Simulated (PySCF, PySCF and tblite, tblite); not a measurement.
# C7H8FN: conformers and averaged spectra, part 2 of 3

PySCF and tblite. Atoms count from 0.

### Step 9. Single-point energy, conformer 1: PBE0/def2-SVPD in chloroform

What the job is given:

```
{"job": {"xc": "PBE0", "basis": "def2-SVPD", "solvent": "chloroform", "kind": "sp"}, "charge": 0, "multiplicity": 1}
N      2.722089    -0.135058     0.280167
C      1.762095    -0.241683    -0.804746
C      0.315831    -0.093148    -0.389418
C     -0.431636    -1.204413     0.019163
C     -1.738098    -1.052648     0.480205
C     -2.325646     0.209571     0.542163
C     -1.577107     1.305907     0.130809
F     -2.124467     2.520606     0.175860
C     -0.274120     1.173661    -0.331056
H      2.617133     0.765348     0.745632
H      2.517070    -0.835565     0.991240
H      1.900371    -1.217896    -1.296712
H      2.005848     0.521902    -1.561223
H      0.015903    -2.201200    -0.030883
H     -2.312158    -1.928520     0.792577
H     -3.347719     0.356961     0.895676
H      0.267613     2.068207    -0.649363
```

The program printed:

```text
coarse grid: 14712 points
cycle   1  E = -425.2788143707  dE =  1.333e+00  |g| = 5.072e-01  |ddm| = 1.061e+01
cycle   2  E = -425.2552519550  dE =  2.356e-02  |g| = 6.269e-01  |ddm| = 3.922e+00
cycle   3  E = -425.3343170386  dE = -7.907e-02  |g| = 7.691e-02  |ddm| = 2.134e+00
cycle   4  E = -425.3355502916  dE = -1.233e-03  |g| = 3.342e-02  |ddm| = 2.959e-01
cycle   5  E = -425.3358337271  dE = -2.834e-04  |g| = 9.003e-03  |ddm| = 1.191e-01
cycle   6  E = -425.3358523711  dE = -1.864e-05  |g| = 2.867e-03  |ddm| = 3.435e-02
cycle   7  E = -425.3358544292  dE = -2.058e-06  |g| = 5.211e-04  |ddm| = 1.177e-02
final grid: 144032 points
cycle   8  E = -425.3913877594  dE = -4.119e-05  |g| = 7.863e-03  |ddm| = 2.592e-01
cycle   9  E = -425.3913820920  dE =  5.667e-06  |g| = 9.659e-03  |ddm| = 6.760e-02
cycle  10  E = -425.3914034084  dE = -2.132e-05  |g| = 1.214e-03  |ddm| = 3.232e-02
cycle  11  E = -425.3914036953  dE = -2.869e-07  |g| = 1.790e-04  |ddm| = 3.031e-03
cycle  12  E = -425.3914037006  dE = -5.259e-09  |g| = 9.112e-05  |ddm| = 8.899e-04
cycle  13  E = -425.3914037025  dE = -1.968e-09  |g| = 2.995e-05  |ddm| = 2.867e-04
cycle  14  E = -425.3914037028  dE = -2.375e-10  |g| = 4.933e-06  |ddm| = 1.224e-04
converged SCF energy = -425.3914037028
```

It took 20 s on 1 thread of Arm Neoverse V1, shared host; peak memory 1 GiB.

This run: HOMO -6.96 eV, LUMO -0.56 eV; dipole 1.63 D.

### Step 10. Shieldings, conformer 2: wB97X-D/pcSseg-1 in chloroform

What the job is given:

```
{"job": {"xc": "wB97X-D", "basis": "pcSseg-1", "solvent": "chloroform", "kind": "nmr", "pop": false}, "charge": 0, "multiplicity": 1}
N     -2.536217     0.633347     0.624183
C     -1.792297     0.002555    -0.443505
C     -0.309860    -0.041110    -0.158103
C      0.292396     0.926843     0.652367
C      1.667005     0.897650     0.879958
C      2.464582    -0.091368     0.307215
C      1.852091    -1.048102    -0.492847
F      2.596218    -2.009894    -1.042671
C      0.483942    -1.039636    -0.730075
H     -2.526242     0.050646     1.459177
H     -3.509295     0.762777     0.360606
H     -1.944408     0.601650    -1.360035
H     -2.125217    -1.024733    -0.701511
H     -0.341188     1.693074     1.102412
H      2.128670     1.657674     1.515069
H      3.542194    -0.137699     0.473013
H      0.050629    -1.821644    -1.358151
```

The program printed:

```text
coarse grid: 14712 points
cycle   1  E = -425.8384777902  dE =  1.766e+00  |g| = 5.511e-01  |ddm| = 3.944e+00
cycle   2  E = -425.8558515485  dE = -1.737e-02  |g| = 5.419e-01  |ddm| = 8.565e-01
cycle   3  E = -425.9027437704  dE = -4.689e-02  |g| = 5.728e-02  |ddm| = 3.815e-01
cycle   4  E = -425.9033331055  dE = -5.893e-04  |g| = 2.709e-02  |ddm| = 7.032e-02
cycle   5  E = -425.9034831473  dE = -1.500e-04  |g| = 6.957e-03  |ddm| = 3.186e-02
cycle   6  E = -425.9034938047  dE = -1.066e-05  |g| = 1.454e-03  |ddm| = 7.896e-03
cycle   7  E = -425.9034945463  dE = -7.416e-07  |g| = 5.555e-04  |ddm| = 2.639e-03
final grid: 144032 points
cycle   8  E = -425.9639857344  dE = -1.912e-04  |g| = 7.081e-03  |ddm| = 6.392e-02
cycle   9  E = -425.9639877246  dE = -1.990e-06  |g| = 7.245e-03  |ddm| = 1.414e-02
cycle  10  E = -425.9639957457  dE = -8.021e-06  |g| = 5.495e-04  |ddm| = 5.070e-03
cycle  11  E = -425.9639958230  dE = -7.723e-08  |g| = 3.567e-04  |ddm| = 1.273e-03
cycle  12  E = -425.9639958499  dE = -2.696e-08  |g| = 6.580e-05  |ddm| = 3.810e-04
cycle  13  E = -425.9639958521  dE = -2.124e-09  |g| = 2.468e-05  |ddm| = 1.538e-04
cycle  14  E = -425.9639958524  dE = -3.532e-10  |g| = 9.528e-06  |ddm| = 6.841e-05
converged SCF energy = -425.9639958524

GIAO shielding tensors (ppm)
atom      isotropic    diamagn.    paramagn.     s11        s22        s33       span
  0 N      234.485     314.164     -79.679    195.982    245.128    262.344     66.362
  1 C      136.383     241.915    -105.532    116.292    137.215    155.644     39.352
  2 C       30.098     261.556    -231.458    -66.086     -6.565    162.944    229.030
  3 C       56.395     251.351    -194.957    -51.929     37.643    183.471    235.400
  4 C       47.334     255.932    -208.598    -62.446     29.913    174.535    236.981
  5 C       65.103     257.468    -192.365    -19.704     49.236    165.775    185.479
  6 C       13.107     255.437    -242.330    -79.517     33.965     84.874    164.391
  7 F      303.922     478.152    -174.230    235.429    308.068    368.271    132.841
  8 C       64.827     253.749    -188.922    -17.224     54.941    156.764    173.987
  9 H       30.835      30.901      -0.065     24.557     28.781     39.168     14.611
 10 H       30.201      27.683       2.517     22.803     26.610     41.189     18.386
 11 H       27.423      28.746      -1.323     23.119     27.390     31.759      8.640
 12 H       27.367      30.105      -2.738     20.775     28.256     33.070     12.295
 13 H       23.176      32.351      -9.176     18.621     22.090     28.816     10.195
 14 H       23.703      29.884      -6.181     20.183     24.569     26.358      6.175
 15 H       24.183      28.554      -4.371     20.612     25.081     26.855      6.243
 16 H       24.257      31.500      -7.244     20.341     23.955     28.475      8.134
```

It took 35 s on 1 thread of Arm Neoverse V1, shared host; peak memory 1.1 GiB.

In short: HOMO -8.69 eV, LUMO 1.31 eV; dipole 2.55 D.

### Step 11. Single-point energy, conformer 2: PBE0/def2-SVPD in chloroform

Changed since step 10:

```diff
@@ -1,2 +1,2 @@
-{"job": {"xc": "wB97X-D", "basis": "pcSseg-1", "solvent": "chloroform", "kind": "nmr", "pop": false}, "charge": 0, "multiplicity": 1}
+{"job": {"xc": "PBE0", "basis": "def2-SVPD", "solvent": "chloroform", "kind": "sp"}, "charge": 0, "multiplicity": 1}
 N     -2.536217     0.633347     0.624183
```

The program printed:

```text
coarse grid: 14712 points
cycle   1  E = -425.2769184544  dE =  1.347e+00  |g| = 5.119e-01  |ddm| = 1.100e+01
cycle   2  E = -425.2501575336  dE =  2.676e-02  |g| = 6.390e-01  |ddm| = 3.504e+00
cycle   3  E = -425.3334857035  dE = -8.333e-02  |g| = 7.893e-02  |ddm| = 1.537e+00
cycle   4  E = -425.3347962199  dE = -1.311e-03  |g| = 3.564e-02  |ddm| = 3.065e-01
cycle   5  E = -425.3351243122  dE = -3.281e-04  |g| = 8.866e-03  |ddm| = 1.242e-01
cycle   6  E = -425.3351424034  dE = -1.809e-05  |g| = 2.646e-03  |ddm| = 3.800e-02
cycle   7  E = -425.3351441469  dE = -1.743e-06  |g| = 5.513e-04  |ddm| = 1.239e-02
final grid: 144032 points
cycle   8  E = -425.3913524901  dE = -3.839e-05  |g| = 8.304e-03  |ddm| = 2.200e-01
cycle   9  E = -425.3913438778  dE =  8.612e-06  |g| = 1.077e-02  |ddm| = 5.631e-02
cycle  10  E = -425.3913690412  dE = -2.516e-05  |g| = 1.170e-03  |ddm| = 2.778e-02
cycle  11  E = -425.3913693164  dE = -2.752e-07  |g| = 1.936e-04  |ddm| = 3.209e-03
cycle  12  E = -425.3913693227  dE = -6.371e-09  |g| = 9.882e-05  |ddm| = 9.703e-04
cycle  13  E = -425.3913693251  dE = -2.397e-09  |g| = 2.775e-05  |ddm| = 3.268e-04
cycle  14  E = -425.3913693253  dE = -1.984e-10  |g| = 6.575e-06  |ddm| = 1.219e-04
converged SCF energy = -425.3913693253
```

It took 20 s on 1 thread of Arm Neoverse V1, shared host; peak memory 1 GiB.

This run: HOMO -6.88 eV, LUMO -0.45 eV; dipole 2.49 D.

### Step 12. Shieldings, conformer 3: wB97X-D/pcSseg-1 in chloroform

What the job is given:

```
{"job": {"xc": "wB97X-D", "basis": "pcSseg-1", "solvent": "chloroform", "kind": "nmr", "pop": false}, "charge": 0, "multiplicity": 1}
N     -2.662132     0.380904     0.288314
C     -1.742935    -0.720650     0.110336
C     -0.377006    -0.427473     0.684020
C      0.755879    -1.093610     0.203017
C      2.008669    -0.851777     0.762291
C      2.156003     0.064710     1.802056
C      1.023443     0.725048     2.262587
F      1.149349     1.610930     3.252204
C     -0.235455     0.493746     1.724285
H     -3.606535     0.111356     0.027052
H     -2.399277     1.167015    -0.303395
H     -1.609848    -1.053384    -0.940690
H     -2.155646    -1.594581     0.646353
H      0.654962    -1.806181    -0.620103
H      2.887038    -1.377095     0.379744
H      3.126274     0.278966     2.253281
H     -1.109598     1.027097     2.101111
```

The program printed:

```text
coarse grid: 14712 points
cycle   1  E = -425.8392898811  dE =  1.769e+00  |g| = 5.503e-01  |ddm| = 3.947e+00
cycle   2  E = -425.8572297096  dE = -1.794e-02  |g| = 5.388e-01  |ddm| = 8.565e-01
cycle   3  E = -425.9031215355  dE = -4.589e-02  |g| = 5.671e-02  |ddm| = 3.722e-01
cycle   4  E = -425.9036853033  dE = -5.638e-04  |g| = 2.709e-02  |ddm| = 7.127e-02
cycle   5  E = -425.9038328676  dE = -1.476e-04  |g| = 7.029e-03  |ddm| = 3.204e-02
cycle   6  E = -425.9038435556  dE = -1.069e-05  |g| = 1.456e-03  |ddm| = 7.799e-03
cycle   7  E = -425.9038442718  dE = -7.161e-07  |g| = 4.994e-04  |ddm| = 2.480e-03
final grid: 144032 points
cycle   8  E = -425.9643065193  dE = -1.974e-04  |g| = 6.410e-03  |ddm| = 6.502e-02
cycle   9  E = -425.9643085581  dE = -2.039e-06  |g| = 6.365e-03  |ddm| = 1.258e-02
cycle  10  E = -425.9643147525  dE = -6.194e-06  |g| = 5.650e-04  |ddm| = 4.492e-03
cycle  11  E = -425.9643148404  dE = -8.792e-08  |g| = 3.238e-04  |ddm| = 1.351e-03
cycle  12  E = -425.9643148634  dE = -2.292e-08  |g| = 6.938e-05  |ddm| = 3.614e-04
cycle  13  E = -425.9643148658  dE = -2.400e-09  |g| = 1.956e-05  |ddm| = 1.865e-04
cycle  14  E = -425.9643148660  dE = -2.631e-10  |g| = 8.321e-06  |ddm| = 6.535e-05
converged SCF energy = -425.9643148660

GIAO shielding tensors (ppm)
atom      isotropic    diamagn.    paramagn.     s11        s22        s33       span
  0 N      235.257     315.181     -79.924    197.306    245.440    263.025     65.719
  1 C      136.944     242.806    -105.862    117.029    137.839    155.966     38.937
  2 C       29.693     261.545    -231.852    -66.448     -6.638    162.164    228.612
  3 C       56.112     252.575    -196.463    -47.722     48.352    167.706    215.428
  4 C       47.749     256.050    -208.301    -61.813     31.246    173.813    235.626
  5 C       65.072     257.673    -192.601    -19.727     49.394    165.549    185.277
  6 C       12.275     256.088    -243.813    -80.288     33.819     83.294    163.581
  7 F      302.755     478.038    -175.283    232.471    305.310    370.483    138.012
  8 C       65.371     251.788    -186.417    -20.912     45.090    171.933    192.845
  9 H       30.187      28.104       2.083     22.741     26.602     41.217     18.476
 10 H       30.839      32.363      -1.523     24.647     28.585     39.285     14.638
 11 H       27.289      31.120      -3.831     20.685     28.003     33.178     12.493
 12 H       27.453      28.225      -0.773     23.100     27.301     31.957      8.857
 13 H       24.164      32.901      -8.737     20.512     24.003     27.976      7.464
 14 H       23.809      30.085      -6.277     20.359     24.793     26.275      5.916
 15 H       24.197      28.222      -4.025     20.615     25.091     26.886      6.271
 16 H       23.272      30.981      -7.709     18.385     21.972     29.461     11.076
```

Run time: 35 s. Hardware: 1 thread of Arm Neoverse V1, shared host; peak memory 1.1 GiB.

Key values: HOMO -8.70 eV, LUMO 1.36 eV; dipole 3.62 D.

### Step 13. Single-point energy, conformer 3: PBE0/def2-SVPD in chloroform

Changed since step 12:

```diff
@@ -1,2 +1,2 @@
-{"job": {"xc": "wB97X-D", "basis": "pcSseg-1", "solvent": "chloroform", "kind": "nmr", "pop": false}, "charge": 0, "multiplicity": 1}
+{"job": {"xc": "PBE0", "basis": "def2-SVPD", "solvent": "chloroform", "kind": "sp"}, "charge": 0, "multiplicity": 1}
 N     -2.662132     0.380904     0.288314
```

The program printed:

```text
coarse grid: 14712 points
cycle   1  E = -425.2782083662  dE =  1.348e+00  |g| = 5.117e-01  |ddm| = 1.126e+01
cycle   2  E = -425.2537605552  dE =  2.445e-02  |g| = 6.332e-01  |ddm| = 3.412e+00
cycle   3  E = -425.3347633000  dE = -8.100e-02  |g| = 7.245e-02  |ddm| = 1.569e+00
cycle   4  E = -425.3358155491  dE = -1.052e-03  |g| = 3.401e-02  |ddm| = 3.024e-01
cycle   5  E = -425.3361092682  dE = -2.937e-04  |g| = 9.188e-03  |ddm| = 1.215e-01
cycle   6  E = -425.3361287982  dE = -1.953e-05  |g| = 2.748e-03  |ddm| = 3.532e-02
cycle   7  E = -425.3361306928  dE = -1.895e-06  |g| = 4.752e-04  |ddm| = 1.195e-02
final grid: 144032 points
cycle   8  E = -425.3917159233  dE = -3.681e-05  |g| = 8.060e-03  |ddm| = 2.422e-01
cycle   9  E = -425.3917085536  dE =  7.370e-06  |g| = 1.026e-02  |ddm| = 5.471e-02
cycle  10  E = -425.3917318463  dE = -2.329e-05  |g| = 1.147e-03  |ddm| = 2.703e-02
cycle  11  E = -425.3917321046  dE = -2.583e-07  |g| = 1.818e-04  |ddm| = 3.206e-03
cycle  12  E = -425.3917321100  dE = -5.446e-09  |g| = 8.791e-05  |ddm| = 9.195e-04
cycle  13  E = -425.3917321119  dE = -1.816e-09  |g| = 2.882e-05  |ddm| = 3.018e-04
cycle  14  E = -425.3917321121  dE = -2.208e-10  |g| = 6.313e-06  |ddm| = 1.213e-04
converged SCF energy = -425.3917321121
```

It took 20 s on 1 thread of Arm Neoverse V1, shared host; peak memory 1 GiB.

This run: HOMO -6.89 eV, LUMO -0.41 eV; dipole 3.53 D.

### Step 14. Couplings, conformer 1: B3LYP/pcJ-1+pcSseg-1

What the job is given:

```
{"job": {"xc": "B3LYP", "basis": {"default": "pcSseg-1", "H": "pcJ-1", "F": "pcJ-1"}, "nuclei": ["H", "F", "P", "Si", "B"], "kind": "j"}, "charge": 0, "multiplicity": 1}
N      2.722089    -0.135058     0.280167
C      1.762095    -0.241683    -0.804746
C      0.315831    -0.093148    -0.389418
C     -0.431636    -1.204413     0.019163
C     -1.738098    -1.052648     0.480205
C     -2.325646     0.209571     0.542163
C     -1.577107     1.305907     0.130809
F     -2.124467     2.520606     0.175860
C     -0.274120     1.173661    -0.331056
H      2.617133     0.765348     0.745632
H      2.517070    -0.835565     0.991240
H      1.900371    -1.217896    -1.296712
H      2.005848     0.521902    -1.561223
H      0.015903    -2.201200    -0.030883
H     -2.312158    -1.928520     0.792577
H     -3.347719     0.356961     0.895676
H      0.267613     2.068207    -0.649363
```

The program printed:

```text
coarse grid: 14712 points
cycle   1  E = -425.9786255847  dE =  1.337e+00  |g| = 6.159e-01  |ddm| = 3.794e+00
cycle   2  E = -425.9290553524  dE =  4.957e-02  |g| = 8.164e-01  |ddm| = 1.229e+00
cycle   3  E = -426.0544738596  dE = -1.254e-01  |g| = 1.129e-01  |ddm| = 7.052e-01
cycle   4  E = -426.0571585012  dE = -2.685e-03  |g| = 5.110e-02  |ddm| = 1.539e-01
cycle   5  E = -426.0578180919  dE = -6.596e-04  |g| = 1.512e-02  |ddm| = 5.784e-02
cycle   6  E = -426.0578711652  dE = -5.307e-05  |g| = 4.402e-03  |ddm| = 1.818e-02
cycle   7  E = -426.0578756605  dE = -4.495e-06  |g| = 1.092e-03  |ddm| = 5.195e-03
final grid: 144032 points
cycle   8  E = -426.1287066191  dE = -7.367e-05  |g| = 7.612e-03  |ddm| = 3.735e-02
cycle   9  E = -426.1286950220  dE =  1.160e-05  |g| = 1.087e-02  |ddm| = 1.613e-02
cycle  10  E = -426.1287191220  dE = -2.410e-05  |g| = 1.353e-03  |ddm| = 1.045e-02
cycle  11  E = -426.1287194735  dE = -3.515e-07  |g| = 3.263e-04  |ddm| = 1.499e-03
cycle  12  E = -426.1287194897  dE = -1.624e-08  |g| = 2.099e-04  |ddm| = 4.304e-04
cycle  13  E = -426.1287195008  dE = -1.109e-08  |g| = 2.428e-05  |ddm| = 2.072e-04
cycle  14  E = -426.1287195009  dE = -1.208e-10  |g| = 9.691e-06  |ddm| = 2.848e-05
converged SCF energy = -426.1287195009

Indirect spin-spin couplings (Hz)
  i      j    bonds     total        FC       PSO       DSO        SD
  7 F    9 H    6      0.153     0.147     0.190    -0.138    -0.047
  7 F   11 H    5      1.215     1.187     0.962    -0.982     0.047
  7 F   12 H    5     -0.480    -0.384     0.477    -0.511    -0.063
  7 F   13 H    5     -0.317     0.484     0.728    -1.388    -0.141
  7 F   14 H    4      5.173     5.363     1.314    -1.378    -0.126
  7 F   15 H    3      8.642    12.297    -2.725    -0.080    -0.851
  7 F   16 H    3      9.573    13.269    -2.870     0.052    -0.879
  9 H   10 H    2    -11.282   -11.667     4.316    -3.931         -
  9 H   11 H    3     18.211    18.677     3.113    -3.579         -
  9 H   12 H    3      3.309     3.415     0.549    -0.656         -
  9 H   14 H    6     -0.204    -0.038     0.675    -0.842         -
  9 H   16 H    5      0.300     0.109    -1.123     1.314         -
 10 H   11 H    3      3.243     3.352     0.566    -0.675         -
 10 H   12 H    3     18.229    18.694     3.113    -3.578         -
 10 H   13 H    5      0.280     0.102    -1.057     1.235         -
 11 H   12 H    2    -15.826   -15.743     1.732    -1.815         -
 11 H   13 H    4     -0.221    -0.486    -1.429     1.694         -
 11 H   15 H    6     -0.368    -0.176     0.888    -1.080         -
 11 H   16 H    4     -0.231    -0.034     1.141    -1.338         -
 12 H   13 H    4     -0.327    -0.126     1.170    -1.372         -
 12 H   14 H    5      0.186     0.390     1.040    -1.244         -
 12 H   15 H    6     -0.385    -0.193     0.910    -1.102         -
 12 H   16 H    4     -0.234    -0.502    -1.444     1.712         -
 13 H   14 H    3      8.351     8.564     0.059    -0.273         -
 13 H   15 H    4      0.520     0.827     1.424    -1.732         -
 13 H   16 H    4      1.172     1.496     1.504    -1.829         -
 14 H   15 H    3      9.201     9.423     0.152    -0.374         -
 15 H   16 H    4      2.271     2.585     1.590    -1.904         -
```

Wall time 51 s (1 thread of Arm Neoverse V1, shared host); peak memory 1.1 GiB.

Key values: HOMO -6.62 eV, LUMO -0.76 eV; dipole 1.37 D.

### Step 15. Couplings, conformer 2: B3LYP/pcJ-1+pcSseg-1

What the job is given:

```
{"job": {"xc": "B3LYP", "basis": {"default": "pcSseg-1", "H": "pcJ-1", "F": "pcJ-1"}, "nuclei": ["H", "F", "P", "Si", "B"], "kind": "j"}, "charge": 0, "multiplicity": 1}
N     -2.536217     0.633347     0.624183
C     -1.792297     0.002555    -0.443505
C     -0.309860    -0.041110    -0.158103
C      0.292396     0.926843     0.652367
C      1.667005     0.897650     0.879958
C      2.464582    -0.091368     0.307215
C      1.852091    -1.048102    -0.492847
F      2.596218    -2.009894    -1.042671
C      0.483942    -1.039636    -0.730075
H     -2.526242     0.050646     1.459177
H     -3.509295     0.762777     0.360606
H     -1.944408     0.601650    -1.360035
H     -2.125217    -1.024733    -0.701511
H     -0.341188     1.693074     1.102412
H      2.128670     1.657674     1.515069
H      3.542194    -0.137699     0.473013
H      0.050629    -1.821644    -1.358151
```

The program printed:

```text
coarse grid: 14712 points
cycle   1  E = -425.9766963882  dE =  1.350e+00  |g| = 6.213e-01  |ddm| = 3.830e+00
cycle   2  E = -425.9178443524  dE =  5.885e-02  |g| = 8.384e-01  |ddm| = 1.341e+00
cycle   3  E = -426.0535685398  dE = -1.357e-01  |g| = 1.222e-01  |ddm| = 8.145e-01
cycle   4  E = -426.0569178496  dE = -3.349e-03  |g| = 5.399e-02  |ddm| = 1.703e-01
cycle   5  E = -426.0576701752  dE = -7.523e-04  |g| = 1.428e-02  |ddm| = 6.078e-02
cycle   6  E = -426.0577160049  dE = -4.583e-05  |g| = 3.940e-03  |ddm| = 1.729e-02
cycle   7  E = -426.0577194262  dE = -3.421e-06  |g| = 1.207e-03  |ddm| = 4.961e-03
final grid: 144032 points
cycle   8  E = -426.1290225120  dE = -7.080e-05  |g| = 8.314e-03  |ddm| = 3.804e-02
cycle   9  E = -426.1290056229  dE =  1.689e-05  |g| = 1.262e-02  |ddm| = 1.891e-02
cycle  10  E = -426.1290365971  dE = -3.097e-05  |g| = 1.294e-03  |ddm| = 1.230e-02
cycle  11  E = -426.1290369439  dE = -3.468e-07  |g| = 3.911e-04  |ddm| = 1.491e-03
cycle  12  E = -426.1290369746  dE = -3.074e-08  |g| = 2.044e-04  |ddm| = 5.048e-04
cycle  13  E = -426.1290369847  dE = -1.012e-08  |g| = 2.392e-05  |ddm| = 2.014e-04
cycle  14  E = -426.1290369848  dE = -1.006e-10  |g| = 1.066e-05  |ddm| = 3.166e-05
converged SCF energy = -426.1290369848

Indirect spin-spin couplings (Hz)
  i      j    bonds     total        FC       PSO       DSO        SD
  7 F   10 H    6      0.424     0.521     0.727    -0.834     0.011
  7 F   11 H    5     -1.624    -1.508     0.630    -0.694    -0.053
  7 F   12 H    5     -0.712    -0.647     0.481    -0.473    -0.074
  7 F   13 H    5     -0.392     0.407     0.718    -1.371    -0.146
  7 F   14 H    4      5.352     5.569     1.287    -1.377    -0.127
  7 F   15 H    3      8.763    12.388    -2.694    -0.080    -0.851
  7 F   16 H    3      9.904    13.579    -2.829     0.034    -0.879
  9 H   10 H    2     -9.906   -10.243     4.666    -4.329         -
  9 H   11 H    3     17.540    18.002     3.141    -3.603         -
  9 H   12 H    3      4.194     4.389     0.469    -0.664         -
  9 H   13 H    5      0.235     0.140    -0.489     0.584         -
 10 H   11 H    3      4.273     4.362     0.326    -0.415         -
 10 H   12 H    3      0.812     1.055     0.781    -1.025         -
 10 H   13 H    5     -0.184    -0.056     1.038    -1.167         -
 10 H   15 H    7     -0.177    -0.005     0.869    -1.041         -
 11 H   12 H    2    -16.880   -16.870     1.701    -1.711         -
 11 H   13 H    4     -1.697    -1.622     0.170    -0.245         -
 11 H   14 H    5      0.442     0.611     0.813    -0.982         -
 11 H   15 H    6     -1.541    -1.357     0.846    -1.030         -
 11 H   16 H    4     -1.560    -1.542     0.032    -0.050         -
 12 H   13 H    4     -1.000    -0.757     1.361    -1.604         -
 12 H   14 H    5      0.439     0.652     1.070    -1.284         -
 12 H   15 H    6     -0.654    -0.463     0.909    -1.100         -
 12 H   16 H    4     -0.469    -0.786    -1.620     1.937         -
 13 H   14 H    3      8.736     8.925     0.087    -0.276         -
 13 H   15 H    4      0.670     0.969     1.412    -1.711         -
 13 H   16 H    4      1.121     1.443     1.498    -1.820         -
 14 H   15 H    3      9.085     9.307     0.150    -0.372         -
 15 H   16 H    4      2.278     2.595     1.598    -1.915         -
```

Run time: 51 s. Hardware: 1 thread of Arm Neoverse V1, shared host; peak memory 1.1 GiB.

Key values: HOMO -6.63 eV, LUMO -0.57 eV; dipole 2.19 D.

(Part 2 of 3 ends here.)
